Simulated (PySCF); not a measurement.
# C₇H₈O₂: runs on many settings, part 3 of 3

PySCF 2.14.0. Atoms count from 0. The steps go on from the part before.

## (6) Nuclear shieldings: KT2/pcSseg-0

What the job is given:

```
{"job": {"kind": "nmr", "xc": "KT2", "basis": "pcSseg-0", "pop": false}, "charge": 0, "multiplicity": 1}
C     -2.299561    -1.054194     0.236134
C     -1.455346    -0.145947    -0.227060
C     -1.595034     1.049909    -1.140609
C     -0.082330     1.306588    -0.964700
C     -0.026824     0.100131    -0.063647
C      0.936336    -0.509435     0.617322
O      2.237709    -0.041296     0.586052
C      3.158743    -0.689029     1.286457
O      2.999531    -1.661753     1.963106
H     -3.343088    -1.036625    -0.029066
H     -1.975358    -1.842469     0.893284
H     -2.241117     1.836208    -0.754457
H     -1.904892     0.806399    -2.155317
H      0.511365     1.214457    -1.872168
H      0.172158     2.242904    -0.471768
H      0.776270    -1.388143     1.227791
H      4.124440    -0.175675     1.144479
```

With the program's defaults for keys left out, this is: GIAO KT2/pcSseg-0 NMR shielding, non-relativistic, gas phase.

The program printed:

```text
coarse grid: 14736 points
cycle   1  E = -427.7499550203  dE =  1.478e+00  |g| = 9.786e-01  |ddm| = 4.664e+00
cycle   2  E = -426.7530774253  dE =  9.969e-01  |g| = 2.323e+00  |ddm| = 3.591e+00
cycle   3  E = -427.8688941292  dE = -1.116e+00  |g| = 6.255e-01  |ddm| = 2.985e+00
cycle   4  E = -427.9486634977  dE = -7.977e-02  |g| = 1.400e-01  |ddm| = 7.164e-01
cycle   5  E = -427.9519694369  dE = -3.306e-03  |g| = 4.247e-02  |ddm| = 1.357e-01
cycle   6  E = -427.9524092696  dE = -4.398e-04  |g| = 9.800e-03  |ddm| = 5.494e-02
cycle   7  E = -427.9524294802  dE = -2.021e-05  |g| = 4.392e-03  |ddm| = 1.484e-02
cycle   8  E = -427.9524343368  dE = -4.857e-06  |g| = 1.926e-03  |ddm| = 8.020e-03
final grid: 143848 points
cycle   9  E = -427.9655321789  dE =  1.814e-05  |g| = 2.398e-02  |ddm| = 5.690e-02
cycle  10  E = -427.9651701712  dE =  3.620e-04  |g| = 4.767e-02  |ddm| = 7.211e-02
cycle  11  E = -427.9656411833  dE = -4.710e-04  |g| = 8.644e-03  |ddm| = 5.253e-02
cycle  12  E = -427.9656574376  dE = -1.625e-05  |g| = 2.154e-03  |ddm| = 9.809e-03
cycle  13  E = -427.9656582662  dE = -8.286e-07  |g| = 5.506e-04  |ddm| = 2.378e-03
cycle  14  E = -427.9656583286  dE = -6.241e-08  |g| = 2.190e-04  |ddm| = 7.971e-04
cycle  15  E = -427.9656583434  dE = -1.483e-08  |g| = 4.259e-05  |ddm| = 3.492e-04
cycle  16  E = -427.9656583439  dE = -4.952e-10  |g| = 1.188e-05  |ddm| = 6.221e-05
converged SCF energy = -427.9656583439

GIAO shielding tensors (ppm)
atom      isotropic    diamagn.    paramagn.     s11        s22        s33       span
  0 C       84.795     253.857    -169.062     -8.846     90.257    172.973    181.818
  1 C       50.574     270.458    -219.884    -50.530     59.482    142.768    193.298
  2 C      162.884     253.169     -90.285    149.676    158.330    180.646     30.970
  3 C      166.908     247.492     -80.583    157.752    160.549    182.424     24.672
  4 C       65.785     265.774    -199.989    -12.827     69.176    141.006    153.832
  5 C       63.805     259.523    -195.718    -20.121     75.440    136.095    156.215
  6 O       74.648     408.263    -333.614    -91.035     63.141    251.839    342.874
  7 C       37.074     244.618    -207.544    -65.217     82.110     94.329    159.545
  8 O     -101.790     403.954    -505.744   -378.520   -239.363    312.512    691.032
  9 H       28.075      28.907      -0.832     25.336     27.231     31.657      6.320
 10 H       27.547      31.553      -4.006     25.504     26.274     30.862      5.358
 11 H       30.330      30.756      -0.427     26.585     28.781     35.623      9.037
 12 H       30.331      30.736      -0.404     26.588     28.783     35.623      9.035
 13 H       30.203      30.418      -0.215     26.061     29.259     35.288      9.227
 14 H       30.202      30.439      -0.237     26.059     29.258     35.289      9.230
 15 H       24.684      32.998      -8.314     20.698     24.375     28.980      8.281
 16 H       24.496      25.154      -0.658     20.274     23.694     29.522      9.248
```

Run time: 38 s. Hardware: 1 thread of Arm Neoverse N1, shared host; peak memory 0.69 GiB.

Shifts follow as δ = σ(reference) − σ, with reference shieldings (ppm) from runs at the same level and on the same kind of geometry: ¹H TMS 33.15, ¹³C TMS 193.9, ¹⁷O H2O 331.0. The references are single molecules in the gas phase, so shifts against H2O, NH3, PH3, H3PO4 or CFCl3 are not on the usual liquid scales and can be off by tens of ppm. Atoms listed in one row are averaged.

| atoms | environment | σ (ppm) | δ (ppm) |
| --- | --- | --- | --- |
| C7 | ester carbonyl carbon | 37.1 | 156.9 |
| C1 | fully substituted alkene carbon | 50.6 | 143.4 |
| C5 | alkene carbon bearing oxygen | 63.8 | 130.1 |
| C4 | β carbon of an enol-ether or enamine type C=C | 65.8 | 128.1 |
| C0 | terminal =CH2 carbon | 84.8 | 109.1 |
| C2 | allylic sp3 CH2 | 162.9 | 31.0 |
| C3 | allylic sp3 CH2 | 166.9 | 27.0 |
| H16 | hydrogen on an ester carbonyl carbon | 24.50 | 8.66 |
| H15 | hydrogen on an alkene carbon bearing oxygen | 24.68 | 8.47 |
| H10 | hydrogen on a terminal =CH2 carbon | 27.55 | 5.61 |
| H9 | hydrogen on a terminal =CH2 carbon | 28.07 | 5.08 |
| H13, H14 | hydrogen on an allylic sp3 CH2 | 30.20 | 2.95 |
| H11, H12 | hydrogen on an allylic sp3 CH2 | 30.33 | 2.82 |
| O8 | ester carbonyl oxygen | -101.8 | 432.8 |
| O6 | ester alkoxy oxygen | 74.6 | 256.3 |

Ring of atoms C1, C2, C3, C4: NICS(0) 1.9, NICS(1) -2.7, NICS(1)zz 0.4 ppm (means of both faces).

Orbitals, density, ELF and potential are computed afterwards from the orbital file.

Frontier orbitals at KT2/pcSseg-0, with the share of their density that lies nearest to each atom:

| orbital | energy (eV) | lies on |
| --- | --- | --- |
| HOMO | -5.53 | C0, C5 about 23 % each; C4 15 %; C1 10 % |
| LUMO | -2.10 | C0, C5 about 18 % each; C4, C7 about 12 % each; C1 10 % |

ELF in a plane through or near 13 of the atoms.

Ten even steps from ' ' (0.00) to '@' (1.00):
```
                                                        
                                                        
                                                        
                                                        
                          ..::::..                      
                        ..::++++--..                    
        ..==::    ::    ..--**==**==::::..              
      ..@@@@##  ++%%**....==..%%%%##++++::..            
      ==@@@@@@--##++%%::::**@@****::==**--..            
        ++%%--..%%--%%==##--==**++@@**==..              
          --::--++++**++****::@@::++++::                
        ++##**##..  ##++++--++**::++--                  
      ..##@@::%%++  @@@@##    ::##==**%%@@**            
        ++**%%##==  @@@@++  ..**##::##@@@@@@            
        ..--====    ==++    ##@@@@%%##@@@@@@            
                            @@@@@@%%::==**::            
                            --%%%%--                    
                                                        
                                                        
                                                        
```
The map spans 13.6 Å across and 10.4 Å up, centred on the molecule. Atoms in the plane (x, y in Å): C0 (1.8, -1.8), C1 (1.4, -0.5), C2 (2.1, 0.8), C3 (0.7, 1.5), C4 (0.1, 0.1), C5 (-1.2, -0.4), O6 (-2.3, 0.5), C7 (-3.5, 0.0), O8 (-3.8, -1.2), H9 (2.9, -2.0), H10 (1.1, -2.6), H15 (-1.4, -1.4), H16 (-4.2, 0.8).

On the surface of density 0.002 e/bohr³ the electrostatic potential runs from -1.63 V near O8 to 1.21 V near H16.

## (7) Comparing the runs: spin-spin couplings

Couplings (Hz), each a mean over the pairs like the one named, with basis size and wall time:

| run | C7–H16 | C5–H15 | C0–H9 | C0–H10 | C3–H13 | C2–H11 | O6–H16 | functions | time |
| --- | --- | --- | --- | --- | --- | --- | --- | --- | --- |
| wB97X/def2-SVPD in dichloromethane | 260.2 | 215.1 | 186.6 | 184.5 | 158.9 | 158.2 | -41.2 | 250 | 2.2 min |
| revPBE/cc-pVDZ | 188.9 | 172.1 | 159.8 | 156.7 | 149.7 | 149.2 | -39.7 | 166 | 1.8 min |
| PBE0/6-31G in water | 229.0 | 192.9 | 170.4 | 168.5 | 158.6 | 157.8 | -40.9 | 97 | 27 s |

## (8) Summary of results

This closing draws on all 3 parts.

| quantity | value |
| --- | --- |
| largest coupling of the table (wB97X/def2-SVPD) | ¹J(C,H) C7–H16, 260.2 Hz |
| ¹³C shifts against TMS (KT2/pcSseg-0) | 156.9, 143.4, 130.1, 128.1, 109.1, 31.0, 27.0 ppm |
| ¹H shifts against TMS (KT2/pcSseg-0, means over atoms taken as alike) | 8.66, 8.47, 5.61, 5.08, 2.95, 2.82 ppm |
| ¹⁷O shifts against H2O (KT2/pcSseg-0) | 432.8, 256.3 ppm |
| surface potential, least and greatest | -1.63 V and 1.21 V |
| range of J(C7,H16), mean over like pairs | 188.9 to 260.2 Hz |
| property runs in this session | 5, of which 0 failed and 1 gave unsound results |

In words: Single values in the summary come from the first run of each kind that ended normally (wB97X/def2-SVPD; KT2/pcSseg-0), which need not be the best level. Of the pairs tabulated at wB97X/def2-SVPD, C7–H16 couples most strongly (260.2 Hz; Fermi contact 259.7 Hz). Couplings across rotatable bonds belong to this one conformer; where others are populated, the observed values are averages. At KT2/pcSseg-0: Shielding is most anisotropic at O8 (span 691 ppm, paramagnetic term -506 ppm). By nearest atom (KT2/pcSseg-0), the HOMO sits on C0, C5 about 23 % each; C4 15 % and the LUMO on C0, C5 about 18 % each; C4, C7 about 12 % each. The coupling C7–H16, as a mean over pairs of its kind, runs from 188.9 Hz (revPBE/cc-pVDZ) to 260.2 Hz (wB97X/def2-SVPD in dichloromethane). Couplings from bases without tight functions are rough.
